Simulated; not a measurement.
# SrAs2Rh2: the cost of one run

Method: DFT PBE, scalar-relativistic, plane waves, PAW.

## 1. Starting point

It takes space group C2/m (No. 12, monoclinic). Conventional cell: a = 5.703 Å, b = 5.703 Å, c = 6.770 Å, α = 90.00°, β = 114.66°, γ = 90.00°. Sr (site symmetry 2/m) has 8 As at 3.30 to 3.33 Å and 8 Rh at 3.67 to 3.68 Å as nearest neighbours. As (site symmetry m) is surrounded by 4 Rh at 2.45 Å and 4 Sr at 3.30 to 3.33 Å. Around Rh (site symmetry 2) lie 4 As at 2.45 Å.

Cell or atoms stand a little off a more symmetric structure (I4/mmm at a tolerance of 0.3 Å), so results at this geometry aren't those of that ideal crystal.

Coordinates:

```
CELL_PARAMETERS angstrom
2.85126 -2.85142 0.00000
2.85126 2.85142 0.00000
-2.82492 0.00000 6.15281
ATOMIC_POSITIONS crystal
Sr 0.00000 0.00000 0.00000
As 0.36131 0.36131 0.72623
As 0.63869 0.63869 0.27377
Rh 0.74970 0.25030 0.50000
Rh 0.25030 0.74970 0.50000
```

Source of the structure: the Materials Project (structure only).

(A quick probe on a coarse mesh, which set the mesh and smearing, is not shown.)

## 3. Relaxing cell and atoms

input.yaml reads:

```yaml
crystal:
  lattice:
    - [2.851264593, -2.8514248061, 0.0]
    - [2.851264593, 2.8514248061, 0.0]
    - [-2.8249175021, 0.0, 6.1528141616]
  atoms:
    - { symbol: Sr, position: [0.0, 0.0, 0.0] }
    - { symbol: As, position: [0.36131232, 0.36131232, 0.72623089] }
    - { symbol: As, position: [0.63868768, 0.63868768, 0.27376911] }
    - { symbol: Rh, position: [0.74970054, 0.25029946, 0.5] }
    - { symbol: Rh, position: [0.25029946, 0.74970054, 0.5] }
basis:
  ecutwfc: 420
kpoints:
  mp_grid: { grid: [10, 10, 6] }
hamiltonian:
  xc: pbe
scf:
  occupations: { method: gaussian, width: 0.1 }
output:
  forces: true
  stress: true
  eigenvalues: true
relax:
  adjacent_minimum: "off"
  f_tol: 0.005
  max_steps: 80
  cell: { stress_tol: 0.05 }
```

The run is started by

```bash
$ dft run input.yaml --threads 1 --pin off --max-ram 3072MiB --backend cpu --events-out ev --progress --plain --runs-dir out
```

What time and memory should one allow on 1 thread of an x86-64 CPU, shared host?

About 3.4 min, with a peak of 0.91 GiB.
